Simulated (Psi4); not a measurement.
**BCl2F (SMILES FB(Cl)Cl): MP3/6-311+G(d,p)**

Aim: the vertical singlet–triplet gap of BCl2F at MP3/6-311+G**, from 2 runs. 

The results are computed with Psi4 1.11.

2 further runs of the same task are left out: 2 set aside as unsound or not needed.

## Step 1: The structure to begin with

BCl2F: 4 atoms, total charge 0, spin state singlet. As SMILES, `FB(Cl)Cl`. The shape is that of a PBE0-D4/def2-TZVP optimisation.

Bond lengths: F1–B2 1.310 Å, B2–Cl3 1.739 Å, B2–Cl4 1.739 Å. Angles: F1–B2–Cl3 119.3°, F1–B2–Cl4 119.3°, Cl3–B2–Cl4 121.5°.

## Step 2: The energy at MP3/6-311+G(d,p)

File input.inp:

```
memory 2200 MB

molecule geom {
  0 1
  F      0.114370    -1.165320    -0.781190
  B      0.007910    -0.080610    -0.054040
  Cl    -1.549540     0.373780     0.571420
  Cl     1.427260     0.872140     0.263810
  symmetry c1
  no_reorient
  no_com
}

set basis 6-311+G**
set puream true
set e_convergence 1e-09
set d_convergence 1e-08
set scf_type pk
set num_frozen_docc 12
set mp_type conv

E, wfn = energy('mp3', return_wfn=True)
```

Command:

```sh
$ psi4 input.inp input.out -n 1
```

input.out:

```text
[...]
  Running in c1 symmetry.
[...]
  Nuclear repulsion =  181.669072785720488
[...]
  Multiplicity = 1
[...]
  Nalpha       = 24
  Nbeta        = 24
[...]
    Number of basis functions: 104
[...]
   @RHF iter   1: -1043.27078909814645   -4.42710e-01   3.46481e-03 DIIS/ADIIS
[...]
   @RHF iter  11: -1043.32026092159072   -3.86535e-12   4.85976e-09 DIIS
[...]
    Orbital Energies [Eh]
    ---------------------
    Doubly Occupied:
       1A   -104.861869     2A   -104.861868     3A    -26.347354
       4A    -10.590555     5A    -10.590535     6A     -8.058621
       7A     -8.058620     8A     -8.056293     9A     -8.056291
      10A     -8.055953    11A     -8.055952    12A     -7.788799
      13A     -1.666224    14A     -1.164908    15A     -1.126953
      16A     -0.824514    17A     -0.741229    18A     -0.722543
      19A     -0.668341    20A     -0.568078    21A     -0.527923
      22A     -0.515692    23A     -0.488075    24A     -0.474273
[...]
  @RHF Final Energy: -1043.32026092159072
   => Energetics <=
    Nuclear Repulsion Energy =            181.6690727857204877
    One-Electron Energy =               -1804.2357373337783883
    Two-Electron Energy =                 579.2464036264669858
    Total Energy =                      -1043.3202609215909433
[...]
 Multipole Moments:
 ------------------------------------------------------------------------------------
     Multipole            Electronic (a.u.)      Nuclear  (a.u.)        Total (a.u.)
 ------------------------------------------------------------------------------------
 L = 1.  Multiply by 2.5417464519 to convert [e a0] to [Debye]
 Dipole X            :          1.8989030           -1.9083966           -0.0094936
 Dipole Y            :        -19.3480214           19.4447338            0.0967124
 Dipole Z            :        -12.9705033           13.0353308            0.0648275
 Magnitude           :                                                    0.1168163
[...]
	SCS-MP2 Total Energy (a.u.)        : -1043.86580708610450
	SOS-MP2 Total Energy (a.u.)        : -1043.85507995690136
[...]
	SOS-PI-MP2 Total Energy (a.u.)     : -1043.89621988269437
[...]
	MP2 Total Energy (a.u.)            : -1043.88726134451053
[...]
	SCS-MP3 Total Energy (a.u.)        : -1043.87032382778489
[...]
	MP3 Total Energy (a.u.)            : -1043.90532831123255
[...]
```

Wall time 12 s (1 thread of Intel Xeon 6975P-C (Granite Rapids), shared host); peak memory 0.89 GiB.

## Step 3: The triplet at the same level

File bcl2f.dat:

```
memory 2200 mb

molecule {
  0 3
  F
  B 1 r2
  Cl 2 r3 1 a3
  Cl 2 r4 1 a4 3 d4

  r2 = 1.31022
  r3 = 1.73877
  a3 = 119.25945
  r4 = 1.738768
  a4 = 119.25911
  d4 = 179.99951
  units angstrom
  symmetry c1
}

set {
  basis           6-311+G**
  reference       uhf
  puream          true
  e_convergence   1e-09
  d_convergence   1e-08
  scf_type        pk
  num_frozen_docc 12
  maxiter         100
  mp_type         conv
}

energy("mp3")
print_variables()
```

Command:

```sh
$ psi4 -n 1 bcl2f.dat bcl2f.out
```

bcl2f.out:

```text
[...]
  Running in c1 symmetry.
[...]
  Nuclear repulsion =  181.669089852411787
[...]
  Multiplicity = 3
[...]
  Nalpha       = 25
  Nbeta        = 23
[...]
    Number of basis functions: 104
[...]
   @UHF iter   1: -1042.98983226094879   -1.61753e-01   3.44009e-03 DIIS/ADIIS
[...]
   @UHF iter  15: -1043.05067251585820   -4.77485e-12   6.51483e-09 DIIS
[...]
   @S^2 Observed:                2.037569482E+00
[...]
    Orbital Energies [Eh]
    ---------------------
    Alpha Occupied:
       1A   -104.922741     2A   -104.922737     3A    -26.273704
       4A    -10.647997     5A    -10.647977     6A     -8.126566
       7A     -8.126562     8A     -8.111736     9A     -8.111732
      10A     -8.111398    11A     -8.111395    12A     -7.666331
      13A     -1.599012    14A     -1.213159    15A     -1.180059
      16A     -0.778371    17A     -0.695070    18A     -0.693884
      19A     -0.691810    20A     -0.577097    21A     -0.576006
      22A     -0.574789    23A     -0.555507    24A     -0.541250
      25A     -0.210297
    Alpha Virtual:
[...]
  @UHF Final Energy: -1043.05067251585820
   => Energetics <=
    Nuclear Repulsion Energy =            181.6690898524117870
    One-Electron Energy =               -1803.5440961510710167
    Two-Electron Energy =                 578.8243337828009771
    Total Energy =                      -1043.0506725158581958
  UHF NO Occupations:
  HONO-2 :   23  A 1.9880143
  HONO-1 :   24  A 1.0000000
[...]
 Multipole Moments:
 ------------------------------------------------------------------------------------
     Multipole            Electronic (a.u.)      Nuclear  (a.u.)        Total (a.u.)
 ------------------------------------------------------------------------------------
 L = 1.  Multiply by 2.5417464519 to convert [e a0] to [Debye]
 Dipole X            :          0.0000118            0.0000050            0.0000168
 Dipole Y            :          0.0000361            0.0000013            0.0000374
 Dipole Z            :         -0.1697996            0.9685145            0.7987149
 Magnitude           :                                                    0.7987149
[...]
	SCS-MP2 Total Energy (a.u.)        : -1043.59412667813763
	SOS-MP2 Total Energy (a.u.)        : -1043.58246294159312
[...]
	SOS-PI-MP2 Total Energy (a.u.)     : -1043.62336989741880
[...]
	MP2 Total Energy (a.u.)            : -1043.61745415122709
[...]
	SCS-MP3 Total Energy (a.u.)        : -1043.59974166775646
[...]
	MP3 Total Energy (a.u.)            : -1043.63991410970243
[...]
```

Wall time 20 s (1 thread of Intel Xeon 6975P-C (Granite Rapids), shared host); peak memory 0.91 GiB.

## Step 4: Outcome

At MP3/6-311+G**, 12 core orbitals frozen:

| quantity | value |
| --- | --- |
| singlet: total energy | -1043.90533 Eh |
| singlet: HOMO energy (Hartree–Fock orbitals) | -12.91 eV |
| singlet: LUMO energy (Hartree–Fock orbitals) | 1.26 eV |
| singlet: HOMO–LUMO gap (Hartree–Fock orbitals) | 14.17 eV |
| singlet: correlation energy (12 core orbitals frozen) | -585.1 mEh |
| triplet: total energy | -1043.63991 Eh |
| triplet: HOMO energy (Hartree–Fock orbitals) (highest over α and β) | -5.72 eV |
| triplet: LUMO energy (Hartree–Fock orbitals) (lowest over α and β) | -4.58 eV |
| triplet: correlation energy (12 core orbitals frozen) | -589.2 mEh |
| triplet: ⟨S²⟩ of the reference determinant | 2.038 |
| vertical energy of the triplet above the singlet | 7.222 eV |

In words: At this shape the triplet lies 7.22 eV (697 kJ/mol) above the singlet.
